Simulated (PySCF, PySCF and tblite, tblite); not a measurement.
**C₅H₁₀FN: a path driven as pyramidal inversion, and NMR exchange**

Aim: the barrier and rate of pyramidal inversion in C₅H₁₀FN (`CN1CC[C@@H](F)C1`), and what it does to NMR lines.

Programs: PySCF 2.14.0 with density-fitted response routines of our own, and tblite 0.8.0. All values are computed, except where a source is named. Atoms count from 0 throughout.

## 1. The molecule as given

17 atoms, charge 0, multiplicity 1; geometry from: force field or distance geometry start.

Bonds of the start (Å): C0–H7 1.10, C0–H8 1.09, C0–H9 1.10, C0–N1 1.47, C2–C3 1.53, C2–H10 1.09, C2–H11 1.09, C3–C4 1.52, C3–H12 1.08, C3–H13 1.10, C4–C6 1.53, C4–F5 1.35, C4–H14 1.10, C6–H15 1.08, C6–H16 1.10, N1–C2 1.47, N1–C6 1.47.

## 2. GFN2-xTB relaxation, start minimum

Job settings and geometry (Å):

```
{"job": {"xc": "GFN2-xTB", "basis": "xTB", "kind": "relax"}, "charge": 0, "multiplicity": 1}
C      2.093500    -0.225100    -0.096300
N      0.697200    -0.011700    -0.510500
C     -0.152800    -1.145300    -0.134700
C     -1.546600    -0.544100    -0.353600
C     -1.403500     0.860200     0.197800
F     -1.820000     0.877800     1.486600
C      0.097300     1.163400     0.139200
H      2.704400     0.643800    -0.377200
H      2.509500    -1.100000    -0.603200
H      2.182400    -0.374300     0.989700
H      0.001800    -2.013000    -0.783000
H     -0.031500    -1.445200     0.910800
H     -1.790900    -0.525500    -1.404900
H     -2.313200    -1.123500     0.176200
H     -2.008500     1.591000    -0.367600
H      0.298500     2.055900    -0.441800
H      0.475400     1.327600     1.162700
```

Run with:

```bash
OMP_NUM_THREADS=1 python ens_run.py task.json out
```

One launch serves the whole session.

Standard output:

```text
step      E/eV     max force
  0    -638.55621    1.152
  1    -638.60192    0.371
  2    -638.61240    0.245
  3    -638.62091    0.219
  4    -638.62588    0.191
  5    -638.63064    0.130
  6    -638.63285    0.092
  7    -638.63403    0.095
  8    -638.63475    0.083
  9    -638.63525    0.069
 10    -638.63552    0.042
 11    -638.63571    0.042
 12    -638.63593    0.044
 13    -638.63618    0.051
 14    -638.63638    0.042
 15    -638.63651    0.030
 16    -638.63661    0.028
 17    -638.63672    0.031
 18    -638.63681    0.031
 19    -638.63688    0.018
 20    -638.63692    0.016
 21    -638.63696    0.015
 22    -638.63700    0.017
 23    -638.63702    0.013
 24    -638.63703    0.007
 25    -638.63704    0.007
 26    -638.63705    0.009
 27    -638.63706    0.009
 28    -638.63707    0.009
 29    -638.63709    0.010
 30    -638.63712    0.013
 31    -638.63715    0.018
 32    -638.63720    0.022
 33    -638.63727    0.023
 34    -638.63736    0.025
 35    -638.63744    0.023
 36    -638.63753    0.022
 37    -638.63762    0.023
 38    -638.63771    0.019
 39    -638.63780    0.024
 40    -638.63787    0.018
 41    -638.63793    0.018
 42    -638.63797    0.017
 43    -638.63800    0.012
 44    -638.63802    0.010
 45    -638.63803    0.008
 46    -638.63805    0.008
 47    -638.63806    0.009
 48    -638.63808    0.009
 49    -638.63809    0.008
 50    -638.63810    0.008
 51    -638.63812    0.010
 52    -638.63814    0.011
 53    -638.63816    0.010
 54    -638.63817    0.010
 55    -638.63819    0.010
 56    -638.63820    0.009
 57    -638.63822    0.008
 58    -638.63823    0.007
 59    -638.63823    0.007
 60    -638.63824    0.007
 61    -638.63825    0.008
 62    -638.63826    0.009
 63    -638.63828    0.010
 64    -638.63830    0.010
 65    -638.63832    0.012
 66    -638.63834    0.011
 67    -638.63836    0.007
 68    -638.63836    0.005
 69    -638.63837    0.005
 70    -638.63837    0.004
 71    -638.63837    0.004
 72    -638.63838    0.004
 73    -638.63838    0.003
```

The energy fell by 0.082 eV, and the atoms moved 0.07 Å (root mean square).

## 3. Relaxed scan, inversion

Job settings and geometry (Å):

```
{"job": {"xc": "GFN2-xTB", "basis": "xTB", "coordinate": [["t", [6, 0, 2, 1], 0.3333333333333333], ["t", [0, 2, 6, 1], 0.3333333333333333], ["t", [2, 6, 0, 1], 0.3333333333333333]], "kind": "drive"}, "charge": 0, "multiplicity": 1}
C      2.093206    -0.213359    -0.119347
N      0.705205    -0.021653    -0.458436
C     -0.152781    -1.146521    -0.131003
C     -1.550169    -0.569635    -0.334181
C     -1.408328     0.872527     0.161866
F     -1.921036     0.991883     1.440708
C      0.101986     1.137397     0.180112
H      2.657664     0.666249    -0.425326
H      2.472587    -1.077749    -0.662014
H      2.250364    -0.376387     0.959441
H      0.062627    -1.985326    -0.794007
H     -0.020898    -1.476249     0.914214
H     -1.808575    -0.569767    -1.391557
H     -2.317090    -1.100354     0.225894
H     -1.969541     1.590863    -0.442597
H      0.377410     2.042982    -0.363740
H      0.420371     1.247129     1.230062
```

Standard output:

```text
point  coordinate     E/eV
  0     25.500     -638.59815
  1     17.600     -638.51290
  2      9.200     -638.42617
  3      0.500     -638.37195
  4     -8.300     -638.36565
  5    -16.800     -638.39645
  6    -24.500     -638.42721
  7    -31.100     -638.40811
```

The highest point is number 4, 5.4 kcal/mol above the first.

## 4. Nudged elastic band, leg 1

The job, as its differences from that of step 3:

```diff
@@ -1,2 +1,2 @@
-{"job": {"xc": "GFN2-xTB", "basis": "xTB", "coordinate": [["t", [6, 0, 2, 1], 0.3333333333333333], ["t", [0, 2, 6, 1], 0.3333333333333333], ["t", [2, 6, 0, 1], 0.3333333333333333]], "kind": "drive"}, "charge": 0, "multiplicity": 1}
+{"job": {"xc": "GFN2-xTB", "basis": "xTB", "kind": "neb"}, "charge": 0, "multiplicity": 1}
 C      2.093206    -0.213359    -0.119347
```

Standard output:

```text
image   E - E0 / eV
  0       0.0000
  1       0.1945
  2       0.2085
  3       0.1413
  4       0.0890
  5       0.0471
  6       0.0172
```

The highest point is number 2, 4.8 kcal/mol above the first.

## 5. Saddle search, leg 1

Job settings and geometry (Å):

```
{"job": {"xc": "GFN2-xTB", "basis": "xTB", "kind": "saddle"}, "charge": 0, "multiplicity": 1}
C      2.096583    -0.222648    -0.082238
N      0.735239    -0.140856     0.393449
C     -0.185269    -1.201458     0.012748
C     -1.496465    -0.523460    -0.403109
C     -1.403367     0.867630     0.215656
F     -1.944462     0.861154     1.485373
C      0.093795     1.151497     0.273234
H      2.386589     0.687289    -0.616165
H      2.229027    -1.068103    -0.761067
H      2.779777    -0.353871     0.761729
H      0.217567    -1.819347    -0.798772
H     -0.348431    -1.851562     0.880744
H     -1.563479    -0.430826    -1.486773
H     -2.374363    -1.052884    -0.038969
H     -1.961409     1.630425    -0.337294
H      0.401704     1.692357    -0.638195
H      0.336965     1.774664     1.139648
```

Standard output:

```text
step      E/eV     max force
  0    -638.42985   0.0342
  1    -638.43147   0.0582
  2    -638.43181   0.0120
  3    -638.43196   0.0139
  4    -638.43279   0.0539
  5    -638.43233   0.0100
  6    -638.43306   0.0191
  7    -638.43404   0.0370
  8    -638.43540   0.0386
  9    -638.43710   0.0414
 10    -638.43917   0.0408
 11    -638.44276   0.0432
 12    -638.44676   0.0800
 13    -638.44451   0.0149
 14    -638.44696   0.0271
 15    -638.44965   0.0307
 16    -638.45257   0.0214
 17    -638.45678   0.0488
 18    -638.45428   0.0171
 19    -638.45672   0.0233
 20    -638.45924   0.0258
 21    -638.46185   0.0204
 22    -638.46549   0.0369
 23    -638.46919   0.0407
 24    -638.47287   0.0409
 25    -638.47645   0.0409
 26    -638.48121   0.0402
 27    -638.48640   0.1108
 28    -638.48375   0.0199
 29    -638.48684   0.0379
 30    -638.48961   0.0387
 31    -638.49205   0.0221
 32    -638.49436   0.0700
 33    -638.49320   0.0116
 34    -638.49451   0.0249
 35    -638.49555   0.0280
 36    -638.49634   0.0150
 37    -638.49684   0.0474
 38    -638.49665   0.0061
 39    -638.49692   0.0153
 40    -638.49703   0.0174
 41    -638.49705   0.0000
lowest wavenumbers (cm-1): -221.9 50.3 162.0 311.0 340.0 410.8
```

Point group C1; 1 imaginary mode, 222i cm⁻¹, carried by H9, H8, H7. It was not shown to link both ends.

## 6. Saddle search, leg 1

Job settings and geometry (Å):

```
{"job": {"xc": "GFN2-xTB", "basis": "xTB", "kind": "saddle"}, "charge": 0, "multiplicity": 1}
C      2.130445    -0.223591    -0.102444
N      0.729265    -0.110090     0.144617
C     -0.186923    -1.203914    -0.015587
C     -1.516353    -0.540484    -0.390387
C     -1.412179     0.865370     0.199159
F     -1.953230     0.883684     1.470294
C      0.086213     1.166612     0.259803
H      2.499583     0.685664    -0.583870
H      2.328790    -1.067011    -0.767940
H      2.701081    -0.376792     0.824949
H      0.158609    -1.892474    -0.796236
H     -0.294196    -1.778073     0.919781
H     -1.623133    -0.470127    -1.471788
H     -2.377505    -1.063269     0.020453
H     -1.975313     1.617091    -0.363248
H      0.380974     1.843428    -0.559168
H      0.323874     1.663975     1.211616
```

Standard output:

```text
step      E/eV     max force
  0    -638.36565   0.1461
  1    -638.36708   0.1130
  2    -638.36609   0.0885
  3    -638.36487   0.1349
  4    -638.36687   0.0892
  5    -638.36727   0.1919
  6    -638.36791   0.0285
  7    -638.36860   0.0494
  8    -638.36904   0.0626
  9    -638.36903   0.0359
 10    -638.36919   0.0663
 11    -638.36988   0.0352
 12    -638.37006   0.0439
 13    -638.37023   0.0156
 14    -638.37013   0.0777
 15    -638.37031   0.0165
 16    -638.37037   0.0189
 17    -638.37038   0.0083
 18    -638.37039   0.0020
lowest wavenumbers (cm-1): -285.7 45.0 87.1 132.1 312.3 375.0
```

Point group C1; 1 imaginary mode, 286i cm⁻¹, carried by N1. Steps downhill from it reached both ends.

## 7. Shieldings, start: PBE0/pcSseg-1 in water

Job settings and geometry (Å):

```
{"job": {"kind": "nmr", "xc": "PBE0", "basis": "pcSseg-1", "solvent": "water", "pop": false}, "charge": 0, "multiplicity": 1}
C      2.093206    -0.213359    -0.119347
N      0.705205    -0.021653    -0.458436
C     -0.152781    -1.146521    -0.131003
C     -1.550169    -0.569635    -0.334181
C     -1.408328     0.872527     0.161866
F     -1.921036     0.991883     1.440708
C      0.101986     1.137397     0.180112
H      2.657664     0.666249    -0.425326
H      2.472587    -1.077749    -0.662014
H      2.250364    -0.376387     0.959441
H      0.062627    -1.985326    -0.794007
H     -0.020898    -1.476249     0.914214
H     -1.808575    -0.569767    -1.391557
H     -2.317090    -1.100354     0.225894
H     -1.969541     1.590863    -0.442597
H      0.377410     2.042982    -0.363740
H      0.420371     1.247129     1.230062
```

Standard output:

```text
coarse grid: 13784 points
cycle   1  E = -350.6080719161  dE =  8.373e-01  |g| = 5.042e-01  |ddm| = 3.521e+00
cycle   2  E = -350.5911750235  dE =  1.690e-02  |g| = 6.342e-01  |ddm| = 7.837e-01
cycle   3  E = -350.6557307285  dE = -6.456e-02  |g| = 5.846e-02  |ddm| = 4.225e-01
cycle   4  E = -350.6562430533  dE = -5.123e-04  |g| = 2.573e-02  |ddm| = 5.179e-02
cycle   5  E = -350.6563853684  dE = -1.423e-04  |g| = 4.431e-03  |ddm| = 2.119e-02
cycle   6  E = -350.6563894795  dE = -4.111e-06  |g| = 1.200e-03  |ddm| = 4.760e-03
final grid: 132360 points
cycle   7  E = -350.7037955863  dE = -4.115e-05  |g| = 9.076e-03  |ddm| = 3.094e-02
cycle   8  E = -350.7037854558  dE =  1.013e-05  |g| = 1.172e-02  |ddm| = 1.747e-02
cycle   9  E = -350.7038154397  dE = -2.998e-05  |g| = 1.167e-03  |ddm| = 9.307e-03
cycle  10  E = -350.7038156672  dE = -2.276e-07  |g| = 1.908e-04  |ddm| = 8.206e-04
cycle  11  E = -350.7038156731  dE = -5.870e-09  |g| = 4.006e-05  |ddm| = 1.433e-04
cycle  12  E = -350.7038156734  dE = -3.006e-10  |g| = 1.598e-05  |ddm| = 4.953e-05
converged SCF energy = -350.7038156734

GIAO shielding tensors (ppm)
atom      isotropic    diamagn.    paramagn.     s11        s22        s33       span
  0 C      144.305     245.295    -100.991    111.701    134.652    186.561     74.860
  1 N      213.746     324.682    -110.936    143.589    234.338    263.312    119.723
  2 C      129.677     247.998    -118.321    100.604    116.889    171.539     70.935
  3 C      148.276     248.770    -100.494    124.157    153.572    167.099     42.942
  4 C       88.090     246.591    -158.500     51.312     79.645    133.314     82.002
  5 F      374.440     474.085     -99.645    324.221    375.251    423.848     99.627
  6 C      120.171     247.555    -127.384     87.118    117.277    156.118     69.000
  7 H       29.025      28.999       0.026     24.364     26.257     36.454     12.091
  8 H       28.973      29.118      -0.145     24.299     26.285     36.336     12.037
  9 H       29.750      29.440       0.311     26.119     27.371     35.761      9.642
 10 H       28.751      30.791      -2.040     24.354     26.636     35.264     10.910
 11 H       29.406      31.423      -2.017     25.411     28.594     34.211      8.801
 12 H       29.482      30.048      -0.566     24.924     27.385     36.136     11.212
 13 H       29.665      29.334       0.331     26.012     27.126     35.857      9.845
 14 H       26.153      29.422      -3.268     22.749     25.812     29.899      7.150
 15 H       28.000      30.309      -2.309     23.925     26.457     33.619      9.694
 16 H       29.501      30.943      -1.443     25.430     29.296     33.776      8.346
```

Run time: 17 s. Hardware: 1 thread of INTEL XEON PLATINUM 8581C at 2.30GHz, shared host; peak memory 0.88 GiB.

This run: HOMO -6.27 eV, LUMO 1.58 eV; dipole 1.50 D.

[end of part 1 of 2]

Hardware for the timed runs behind this: one thread of Intel Xeon Platinum 8581C. The machines were shared with other jobs.
